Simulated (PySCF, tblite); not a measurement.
# CH₃BF₂: bond homolysis

Aim: compute the bond homolysis of CH₃BF₂ (`CB(F)F`).

Programs: tblite 0.8.0 and PySCF 2.14.0, with routines of our own; each step states its level. All values are computed. Atoms count from 0.

## (1) The starting structure

7 atoms, charge 0, multiplicity 1; geometry from: start built from the parent or by distance geometry.

## (2) Optimising the geometry with GFN2-xTB

What the job is given:

```
{"job": {"kind": "relax", "xc": "GFN2-xTB", "basis": "xTB"}, "charge": 0, "multiplicity": 1}
C     -0.708800    -0.126700    -0.003900
B      0.847000     0.090200    -0.053600
F      1.814500    -1.012100     0.011000
F      1.272300     1.487200     0.005500
H     -1.143900     0.242000     0.974800
H     -0.906100    -1.196900    -0.182600
H     -1.168400     0.526100    -0.805300
```

Command:

```bash
> OMP_NUM_THREADS=1 python redox_run.py task.json out
```

The driver reads the jobs from task.json and runs them one after another.

The log of the run:

```text
step      E/eV     max force
  0    -392.73454    3.978
  1    -393.20823    2.901
  2    -393.35722    4.338
  3    -393.53596    0.865
  4    -393.56853    0.607
  5    -393.59276    0.383
  6    -393.59928    0.283
  7    -393.60770    0.177
  8    -393.60891    0.100
  9    -393.60996    0.090
 10    -393.61059    0.077
 11    -393.61093    0.048
 12    -393.61103    0.041
 13    -393.61110    0.040
 14    -393.61122    0.041
 15    -393.61136    0.037
 16    -393.61147    0.027
 17    -393.61151    0.021
 18    -393.61154    0.017
 19    -393.61157    0.015
 20    -393.61159    0.011
 21    -393.61159    0.005
```

Relaxation path:

```csv
step,energy from step 0 (eV),largest force (eV/Å)
0,0.0000,3.9784
1,-0.4737,2.9014
2,-0.6227,4.3376
3,-0.8014,0.8649
4,-0.8340,0.6068
5,-0.8582,0.3827
6,-0.8647,0.2835
7,-0.8732,0.1766
8,-0.8744,0.0998
9,-0.8754,0.0901
10,-0.8761,0.0769
11,-0.8764,0.0480
12,-0.8765,0.0406
13,-0.8766,0.0398
14,-0.8767,0.0408
15,-0.8768,0.0374
16,-0.8769,0.0266
17,-0.8770,0.0214
18,-0.8770,0.0171
19,-0.8770,0.0153
20,-0.8770,0.0112
21,-0.8770,0.0054
```

Close pairs (by a distance rule), those that changed most:

```csv
bond,before (Å),after (Å),change (Å)
B1–F2,1.468,1.318,-0.150
B1–F3,1.461,1.319,-0.143
C0–H4,1.133,1.089,-0.044
C0–H6,1.131,1.087,-0.044
C0–H5,1.103,1.085,-0.018
C0–B1,1.572,1.570,-0.001
```

The next job starts from the end point, and lists it.

## (3) Vibrational analysis with GFN2-xTB

What the job is given:

```
{"job": {"kind": "ir", "xc": "GFN2-xTB", "basis": "xTB"}, "charge": 0, "multiplicity": 1}
C     -0.699403    -0.120397    -0.015282
B      0.850788     0.131113    -0.009975
F      1.746531    -0.835516    -0.001671
F      1.379708     1.338890    -0.003455
H     -1.136487     0.191378     0.931808
H     -0.945652    -1.165977    -0.169633
H     -1.188819     0.470318    -0.785948
```

The log of the run:

```text
mode    cm-1     km/mol
  1      19.4      0.82
  2     293.4      0.60
  3     401.3     28.38
  4     435.8     27.07
  5     761.6      0.95
  6     857.8    135.10
  7     878.3      2.87
  8    1273.5    344.21
  9    1278.3    480.30
 10    1379.7     94.21
 11    1460.4      4.65
 12    1466.5      3.37
 13    3022.4      7.66
 14    3044.4      5.54
 15    3070.0     11.22
ZPE 117.489  H(298)-E 133.101  G(298)-E 44.448 kJ/mol  S 297.35 J/(mol K)
```

Which atoms move in the most intense modes:

```
cm⁻¹  km/mol                               atoms
 401    28.4                    B1 59 %, H4 16 %
 436    27.1           F2 35 %, F3 34 %, C0 18 %
 858   135.1  H4 31 %, B1 23 %, H6 22 %, C0 18 %
1274   344.2                    B1 71 %, F3 11 %
1278   480.3           B1 72 %, F2 13 %, F3 11 %
1380    94.2  H4 29 %, H6 28 %, H5 21 %, C0 20 %
3022     7.7                    H4 80 %, H6 12 %
3070    11.2                             H5 93 %
```

## (4) Geometry optimisation at PBE0-D3(BJ)/def2-SVP

The job, as its differences from that of step 3:

```diff
@@ -1,2 +1,2 @@
-{"job": {"kind": "ir", "xc": "GFN2-xTB", "basis": "xTB"}, "charge": 0, "multiplicity": 1}
+{"job": {"xc": "PBE0", "basis": "def2-SVP", "d3": "d3bj", "grid": 1, "kind": "geom"}, "charge": 0, "multiplicity": 1}
 C     -0.699403    -0.120397    -0.015282
```

The log of the run:

```text
step   0  E = -264.10860040  max force = 0.014291
step   1  E = -264.10916348  max force = 0.003248
step   2  E = -264.10675718  max force = 0.006799
step   3  E = -264.10880728  max force = 0.003056
step   4  E = -264.10922177  max force = 0.001777
step   5  E = -264.10930639  max force = 0.000961
step   6  E = -264.10930999  max force = 0.000354
optimisation converged
```

Wall time 8.7 s (1 thread of Arm Neoverse V1, shared host).

Relaxation path: (the energy doesn't fall at every step)

| step | energy from step 0 (eV) | largest force component (eV/Å) |
| --- | --- | --- |
| 0 | 0.0000 | 0.7349 |
| 1 | -0.0153 | 0.1670 |
| 2 | 0.0502 | 0.3496 |
| 3 | -0.0056 | 0.1571 |
| 4 | -0.0169 | 0.0914 |
| 5 | -0.0192 | 0.0494 |
| 6 | -0.0193 | 0.0182 |

Close pairs (by a distance rule), those that changed most:

```csv
bond,before (Å),after (Å),change (Å)
C0–H4,1.089,1.103,+0.015
C0–H6,1.087,1.101,+0.013
C0–H5,1.085,1.098,+0.012
C0–B1,1.570,1.558,-0.012
B1–F3,1.319,1.323,+0.005
B1–F2,1.318,1.322,+0.004
```

The end geometry stands in the next job.

| at the end point | value |
| --- | --- |
| point group (found at 0.08 Å tolerance) | C1 |
| rotational constants (GHz, main isotopes) | 9.936, 8.294, 4.651 |
| dipole moment (D) | 1.63 |

## (5) Harmonic vibrations (CH3BF2): PBE0-D3(BJ)/def2-SVP

What the job is given:

```
{"job": {"xc": "PBE0", "basis": "def2-SVP", "d3": "d3bj", "grid": 2, "kind": "hessian"}, "charge": 0, "multiplicity": 1}
C     -0.665914    -0.192631    -0.103275
B      0.826779     0.211029     0.088311
F      1.797879    -0.677068     0.216803
F      1.196037     1.480147     0.148487
H     -1.226947     0.065172     0.811208
H     -0.798116    -1.264907    -0.297163
H     -1.125353     0.387733    -0.918109
```

The log of the run:

```text
coarse grid: 6208 points
cycle   1  E = -264.0068116937  dE =  2.701e-01  |g| = 6.285e-01  |ddm| = 2.632e+00
cycle   2  E = -263.9646864008  dE =  4.213e-02  |g| = 8.308e-01  |ddm| = 9.803e-01
cycle   3  E = -264.0766820313  dE = -1.120e-01  |g| = 5.459e-02  |ddm| = 5.485e-01
cycle   4  E = -264.0773283699  dE = -6.463e-04  |g| = 1.423e-02  |ddm| = 5.198e-02
cycle   5  E = -264.0773785869  dE = -5.022e-05  |g| = 1.277e-03  |ddm| = 1.286e-02
cycle   6  E = -264.0773789476  dE = -3.607e-07  |g| = 3.327e-04  |ddm| = 1.357e-03
final grid: 61744 points
cycle   7  E = -264.1093119149  dE = -3.164e-05  |g| = 4.422e-03  |ddm| = 1.435e-02
cycle   8  E = -264.1093114766  dE =  4.383e-07  |g| = 4.613e-03  |ddm| = 7.365e-03
cycle   9  E = -264.1093167814  dE = -5.305e-06  |g| = 1.992e-04  |ddm| = 3.849e-03
cycle  10  E = -264.1093167849  dE = -3.426e-09  |g| = 1.520e-04  |ddm| = 2.315e-04
cycle  11  E = -264.1093167884  dE = -3.551e-09  |g| = 2.145e-05  |ddm| = 9.836e-05
cycle  12  E = -264.1093167885  dE = -9.970e-11  |g| = 3.569e-06  |ddm| = 2.132e-05
converged SCF energy = -264.1093167885

mode    cm-1
  1      -9.2
  2     331.8
  3     472.0
  4     492.3
  5     787.6
  6     870.1
  7     902.7
  8    1257.3
  9    1387.4
 10    1407.4
 11    1436.9
 12    1455.9
 13    3065.1
 14    3150.5
 15    3193.7
ZPE 120.942  H(298)-E 136.154  G(298)-E 47.390 kJ/mol  S 297.71 J/(mol K)
```

It took 32 s on 1 thread of Arm Neoverse V1, shared host; peak memory 1.1 GiB.

Zero-point energy 120.94 kJ/mol (xTB gave 117.49).

## (6) Single point (CH3BF2): M06-2X/def2-TZVP

Geometry: PBE0-D3(BJ)/def2-SVP.

The job, as its differences from that of step 5:

```diff
@@ -1,2 +1,2 @@
-{"job": {"xc": "PBE0", "basis": "def2-SVP", "d3": "d3bj", "grid": 2, "kind": "hessian"}, "charge": 0, "multiplicity": 1}
+{"job": {"kind": "sp", "xc": "M06-2X", "basis": "def2-TZVP", "grid": 3}, "charge": 0, "multiplicity": 1}
 C     -0.665914    -0.192631    -0.103275
```

The log of the run:

```text
coarse grid: 28376 points
cycle   1  E = -264.5429586348  dE =  3.593e-01  |g| = 5.772e-01  |ddm| = 1.873e+00
cycle   2  E = -264.5457002109  dE = -2.742e-03  |g| = 6.413e-01  |ddm| = 5.655e-01
cycle   3  E = -264.6015066893  dE = -5.581e-02  |g| = 3.682e-02  |ddm| = 2.542e-01
cycle   4  E = -264.6017435982  dE = -2.369e-04  |g| = 1.904e-02  |ddm| = 3.061e-02
cycle   5  E = -264.6018262901  dE = -8.269e-05  |g| = 3.428e-03  |ddm| = 1.347e-02
cycle   6  E = -264.6018291683  dE = -2.878e-06  |g| = 5.398e-04  |ddm| = 2.783e-03
final grid: 86112 points
cycle   7  E = -264.6023002729  dE = -4.071e-06  |g| = 2.088e-03  |ddm| = 9.793e-03
cycle   8  E = -264.6023002894  dE = -1.644e-08  |g| = 2.115e-03  |ddm| = 1.651e-03
cycle   9  E = -264.6023008788  dE = -5.894e-07  |g| = 1.318e-04  |ddm| = 8.226e-04
cycle  10  E = -264.6023008812  dE = -2.386e-09  |g| = 7.060e-05  |ddm| = 1.102e-04
converged SCF energy = -264.6023008812
```

Run time: 6.2 s. Hardware: 1 thread of Arm Neoverse V1, shared host; peak memory 0.61 GiB.

## (7) Optimising the geometry with GFN2-xTB

This step treats BF2 radical, labelled `F[B]F` (the label fixes atoms and charge, not where charge and spin sit).

What the job is given:

```
{"job": {"kind": "relax", "xc": "GFN2-xTB", "basis": "xTB"}, "charge": 0, "multiplicity": 2}
B      0.843000     0.204900     0.083000
F      1.787100    -0.668400     0.193800
F      1.213500     1.472500     0.151700
```

The log of the run:

```text
step      E/eV     max force
  0    -291.00520    1.267
  1    -291.02142    0.281
  2    -291.02238    0.112
  3    -291.02282    0.083
  4    -291.02310    0.065
  5    -291.02317    0.019
  6    -291.02317    0.002
```

The steps of the relaxation:

```
step  energy from step 0 (eV)  largest force (eV/Å)
   0                   0.0000                1.2670
   1                  -0.0162                0.2810
   2                  -0.0172                0.1118
   3                  -0.0176                0.0828
   4                  -0.0179                0.0654
   5                  -0.0180                0.0185
   6                  -0.0180                0.0022
```

Close pairs (by a distance rule), those that changed most:

```
 bond  before (Å)  after (Å)  change (Å)
B0–F1       1.291      1.318      +0.027
B0–F2       1.322      1.318      -0.004
```

The next job starts from the end point, and lists it.

## (8) Infrared spectrum with GFN2-xTB

What the job is given:

```
{"job": {"kind": "ir", "xc": "GFN2-xTB", "basis": "xTB"}, "charge": 0, "multiplicity": 2}
B      0.823966     0.211022     0.080614
F      1.799301    -0.667990     0.195396
F      1.220390     1.466001     0.152485
```

The log of the run:

```text
mode    cm-1     km/mol
  1     476.4     25.69
  2    1189.3     74.21
  3    1245.6    401.16
ZPE 17.413  H(298)-E 28.047  G(298)-E -45.805 kJ/mol  S 247.70 J/(mol K)
```

Which atoms move in the most intense modes:

| cm⁻¹ | km/mol | atoms |
| --- | --- | --- |
| 476 | 25.7 | F1 40 %, F2 40 %, B0 20 % |
| 1189 | 74.2 | B0 57 %, F2 21 %, F1 21 % |
| 1246 | 401.2 | B0 71 %, F1 15 %, F2 14 % |

## (9) Optimising the geometry at PBE0-D3(BJ)/def2-SVP

This step treats BF₂ radical, labelled `F[B]F` (the label fixes atoms and charge, not where charge and spin sit).

What the job is given:

```
{"job": {"xc": "PBE0", "basis": "def2-SVP", "d3": "d3bj", "grid": 1, "kind": "geom"}, "charge": 0, "multiplicity": 2}
B      0.823966     0.211022     0.080614
F      1.799301    -0.667990     0.195396
F      1.220390     1.466001     0.152485
```

The log of the run:

```text
step   0  E = -224.16905183  max force = 0.026875
step   1  E = -224.17093221  max force = 0.004609
step   2  E = -224.17099586  max force = 0.001354
step   3  E = -224.17101370  max force = 0.000457
step   4  E = -224.17051744  max force = 0.021853
step   5  E = -224.17098843  max force = 0.011819
step   6  E = -224.17108875  max force = 0.006577
step   7  E = -224.17109426  max force = 0.000466
step   8  E = -224.17109375  max force = 0.000465
optimisation converged
```

It took 5.3 s on 1 thread of Arm Neoverse V1, shared host.

Step by step: (the energy doesn't fall at every step)

```
step  energy from step 0 (eV)  largest force component (eV/Å)
   0                   0.0000                          1.3820
   1                  -0.0512                          0.2370
   2                  -0.0529                          0.0696
   3                  -0.0534                          0.0235
   4                  -0.0399                          1.1237
   5                  -0.0527                          0.6078
   6                  -0.0554                          0.3382
   7                  -0.0556                          0.0240
   8                  -0.0556                          0.0239
```

Distances of close pairs at the start and the end, largest changes first:

```
 bond  before (Å)  after (Å)  change (Å)
B0–F2       1.318      1.306      -0.012
B0–F1       1.318      1.307      -0.011
```

The final coordinates are the input of the step that follows.

```csv
at the end point,value
point group (found at 0.08 Å tolerance),C2v
"rotational constants (GHz, main isotopes)","142.7, 10.296, 9.603"
dipole moment (D),0.24
⟨S²⟩,0.752
```

## (10) Harmonic vibrations (BF₂ radical): PBE0-D3(BJ)/def2-SVP

What the job is given:

```
{"job": {"xc": "PBE0", "basis": "def2-SVP", "d3": "d3bj", "grid": 2, "kind": "hessian"}, "charge": 0, "multiplicity": 2}
B      0.862096     0.270493     0.209383
F      1.661552    -0.753752     0.071348
F      1.319791     1.492254     0.147849
```

The log of the run:

```text
coarse grid: 3264 points
cycle   1  E = -224.0761538158  dE =  3.010e-01  |g| = 4.255e-01  |ddm| = 1.459e+00
cycle   2  E = -224.0049670405  dE =  7.119e-02  |g| = 6.441e-01  |ddm| = 6.682e-01
cycle   3  E = -224.1426864536  dE = -1.377e-01  |g| = 1.494e-02  |ddm| = 3.761e-01
cycle   4  E = -224.1428483409  dE = -1.619e-04  |g| = 4.834e-03  |ddm| = 2.597e-02
cycle   5  E = -224.1428639295  dE = -1.559e-05  |g| = 9.613e-04  |ddm| = 8.818e-03
cycle   6  E = -224.1428649898  dE = -1.060e-06  |g| = 4.377e-04  |ddm| = 2.240e-03
final grid: 34416 points
cycle   7  E = -224.1710202396  dE = -3.169e-05  |g| = 8.100e-04  |ddm| = 8.244e-03
cycle   8  E = -224.1710203067  dE = -6.708e-08  |g| = 7.536e-04  |ddm| = 1.015e-03
cycle   9  E = -224.1710204746  dE = -1.680e-07  |g| = 2.480e-04  |ddm| = 5.498e-04
cycle  10  E = -224.1710204950  dE = -2.037e-08  |g| = 2.793e-05  |ddm| = 1.843e-04
cycle  11  E = -224.1710204954  dE = -3.621e-10  |g| = 4.077e-06  |ddm| = 3.256e-05
cycle  12  E = -224.1710204954  dE = -1.506e-11  |g| = 1.080e-06  |ddm| = 8.071e-06
converged SCF energy = -224.1710204954

mode    cm-1
  1     527.9
  2    1179.1
  3    1460.5
ZPE 18.946  H(298)-E 29.461  G(298)-E -44.051 kJ/mol  S 246.56 J/(mol K)
```

Wall time 8.3 s (1 thread of Arm Neoverse V1, shared host); peak memory 0.65 GiB.

Zero-point energy 18.95 kJ/mol (xTB gave 17.41).

## (11) Single point (BF2 radical): M06-2X/def2-TZVP

Geometry: PBE0-D3(BJ)/def2-SVP.

What the job is given:

```
{"job": {"kind": "sp", "xc": "M06-2X", "basis": "def2-TZVP", "grid": 3}, "charge": 0, "multiplicity": 2}
B      0.862096     0.270493     0.209383
F      1.661552    -0.753752     0.071348
F      1.319791     1.492254     0.147849
```

The log of the run:

```text
coarse grid: 15784 points
cycle   1  E = -224.5387117474  dE =  3.179e-01  |g| = 3.879e-01  |ddm| = 1.099e+00
cycle   2  E = -224.5358427812  dE =  2.869e-03  |g| = 4.681e-01  |ddm| = 4.016e-01
cycle   3  E = -224.5985946991  dE = -6.275e-02  |g| = 2.750e-02  |ddm| = 1.734e-01
cycle   4  E = -224.5991222181  dE = -5.275e-04  |g| = 8.301e-03  |ddm| = 4.073e-02
cycle   5  E = -224.5992103009  dE = -8.808e-05  |g| = 2.026e-03  |ddm| = 1.802e-02
cycle   6  E = -224.5992156221  dE = -5.321e-06  |g| = 4.879e-04  |ddm| = 4.333e-03
final grid: 42576 points
cycle   7  E = -224.5993553388  dE = -1.755e-06  |g| = 1.902e-03  |ddm| = 3.862e-03
cycle   8  E = -224.5993550720  dE =  2.668e-07  |g| = 2.125e-03  |ddm| = 1.383e-03
cycle   9  E = -224.5993562569  dE = -1.185e-06  |g| = 9.121e-05  |ddm| = 7.427e-04
cycle  10  E = -224.5993562623  dE = -5.364e-09  |g| = 3.392e-05  |ddm| = 8.033e-05
converged SCF energy = -224.5993562623
```

Run time: 3.8 s. Hardware: 1 thread of Arm Neoverse V1, shared host.

## (12) Optimising the geometry with GFN2-xTB

This step treats CH₂BF₂ radical, labelled `[CH2]B(F)F` (the label fixes atoms and charge, not where charge and spin sit).

What the job is given:

```
{"job": {"kind": "relax", "xc": "GFN2-xTB", "basis": "xTB"}, "charge": 0, "multiplicity": 2}
C     -0.649700    -0.198700    -0.108600
B      0.816000     0.219700     0.065300
F      1.815300    -0.684700     0.220000
F      1.193500     1.494800     0.127900
H     -0.801300    -1.268700    -0.285800
H     -1.136400     0.386000    -0.926900
```

The log of the run:

```text
step      E/eV     max force
  0    -377.08512    2.511
  1    -377.20920    1.803
  2    -377.33149    0.909
  3    -377.38330    0.644
  4    -377.41854    0.609
  5    -377.43615    0.658
  6    -377.45521    0.541
  7    -377.46930    0.374
  8    -377.47943    0.294
  9    -377.48522    0.155
 10    -377.48707    0.111
 11    -377.48802    0.108
 12    -377.48916    0.123
 13    -377.49069    0.168
 14    -377.49334    0.207
 15    -377.49685    0.208
 16    -377.49993    0.179
 17    -377.50204    0.159
 18    -377.50341    0.129
 19    -377.50439    0.112
 20    -377.50544    0.099
 21    -377.50599    0.065
 22    -377.50622    0.051
 23    -377.50634    0.038
 24    -377.50644    0.045
 25    -377.50652    0.023
 26    -377.50655    0.017
 27    -377.50656    0.017
 28    -377.50659    0.020
 29    -377.50662    0.018
 30    -377.50665    0.016
 31    -377.50667    0.013
 32    -377.50668    0.009
```

The steps of the relaxation:

```csv
step,energy from step 0 (eV),largest force (eV/Å)
0,0.0000,2.5113
1,-0.1241,1.8034
2,-0.2464,0.9094
3,-0.2982,0.6436
4,-0.3334,0.6090
5,-0.3510,0.6577
6,-0.3701,0.5406
7,-0.3842,0.3743
8,-0.3943,0.2939
9,-0.4001,0.1553
10,-0.4019,0.1109
11,-0.4029,0.1085
12,-0.4040,0.1230
13,-0.4056,0.1678
14,-0.4082,0.2072
15,-0.4117,0.2080
16,-0.4148,0.1785
17,-0.4169,0.1591
18,-0.4183,0.1292
19,-0.4193,0.1124
20,-0.4203,0.0991
21,-0.4209,0.0654
22,-0.4211,0.0511
23,-0.4212,0.0382
24,-0.4213,0.0454
25,-0.4214,0.0226
26,-0.4214,0.0172
27,-0.4214,0.0172
28,-0.4215,0.0198
29,-0.4215,0.0180
30,-0.4215,0.0161
31,-0.4215,0.0133
32,-0.4216,0.0094
```

Close pairs (by a distance rule), those that changed most:

```
 bond  before (Å)  after (Å)  change (Å)
C0–H5       1.117      1.075      -0.042
B1–F2       1.357      1.326      -0.030
C0–B1       1.534      1.514      -0.020
C0–H4       1.095      1.075      -0.020
B1–F3       1.331      1.326      -0.005
```

The end geometry stands in the next job.

## (13) Harmonic vibrations with GFN2-xTB

What the job is given:

```
{"job": {"kind": "ir", "xc": "GFN2-xTB", "basis": "xTB"}, "charge": 0, "multiplicity": 2}
C     -0.533632    -0.248386    -0.362796
B      0.855782     0.201125     0.035428
F      1.807752    -0.640318     0.416429
F      1.229305     1.473875     0.031724
H     -0.826147    -1.283146    -0.357500
H     -1.295503     0.445134    -0.671380
```

The log of the run:

```text
mode    cm-1     km/mol
  1     294.6      0.06
  2     315.4      0.00
  3     426.9     26.47
  4     442.5     33.99
  5     715.5     99.79
  6     793.5      2.51
  7     814.0     11.34
  8    1246.1    395.90
  9    1288.6    208.19
 10    1393.2     97.21
 11    3122.4      0.00
 12    3164.1      7.19
ZPE 83.840  H(298)-E 98.159  G(298)-E 13.709 kJ/mol  S 283.25 J/(mol K)
```

The strongest bands and the atoms that carry them (share of the mass-weighted mode):

```csv
cm⁻¹,km/mol,atoms
427,26.5,"F3 36 %, F2 36 %, C0 16 %"
442,34.0,B1 72 %
716,99.8,"H5 32 %, H4 31 %, C0 26 %, B1 10 %"
814,11.3,"C0 36 %, F3 28 %, F2 28 %"
1246,395.9,"B1 73 %, F3 12 %, F2 12 %"
1289,208.2,"B1 62 %, H5 12 %, H4 11 %"
1393,97.2,"H5 34 %, H4 34 %, C0 21 %, B1 11 %"
3164,7.2,"H4 47 %, H5 43 %, C0 10 %"
```

## (14) Relaxing the molecule at PBE0-D3(BJ)/def2-SVP

This step treats CH2BF2 radical, labelled `[CH2]B(F)F` (the label fixes atoms and charge, not where charge and spin sit).

The job, as its differences from that of step 13:

```diff
@@ -1,2 +1,2 @@
-{"job": {"kind": "ir", "xc": "GFN2-xTB", "basis": "xTB"}, "charge": 0, "multiplicity": 2}
+{"job": {"xc": "PBE0", "basis": "def2-SVP", "d3": "d3bj", "grid": 1, "kind": "geom"}, "charge": 0, "multiplicity": 2}
 C     -0.533632    -0.248386    -0.362796
```

The log of the run:

```text
step   0  E = -263.44485063  max force = 0.018276
step   1  E = -263.44581475  max force = 0.003508
step   2  E = -263.44591864  max force = 0.001154
step   3  E = -263.44592774  max force = 0.001103
step   4  E = -263.44593316  max force = 0.000543
step   5  E = -263.44593753  max force = 0.000359
optimisation converged
```

Run time: 9.9 s. Hardware: 1 thread of Arm Neoverse V1, shared host.

Relaxation path:

```csv
step,energy from step 0 (eV),largest force component (eV/Å)
0,0.0000,0.9398
1,-0.0262,0.1804
2,-0.0291,0.0593
3,-0.0293,0.0567
4,-0.0295,0.0279
5,-0.0296,0.0185
```

Distances of close pairs at the start and the end, largest changes first:

```csv
bond,before (Å),after (Å),change (Å)
C0–B1,1.514,1.534,+0.021
C0–H4,1.075,1.094,+0.018
C0–H5,1.075,1.094,+0.018
B1–F2,1.326,1.323,-0.004
B1–F3,1.326,1.323,-0.003
```

The final coordinates are the input of the step that follows.

| at the end point | value |
| --- | --- |
| point group (found at 0.08 Å tolerance) | C2v |
| rotational constants (GHz, main isotopes) | 10.134, 9.121, 4.801 |
| dipole moment (D) | 1.87 |
| ⟨S²⟩ | 0.753 |

(Continued in part 2 of 2.)
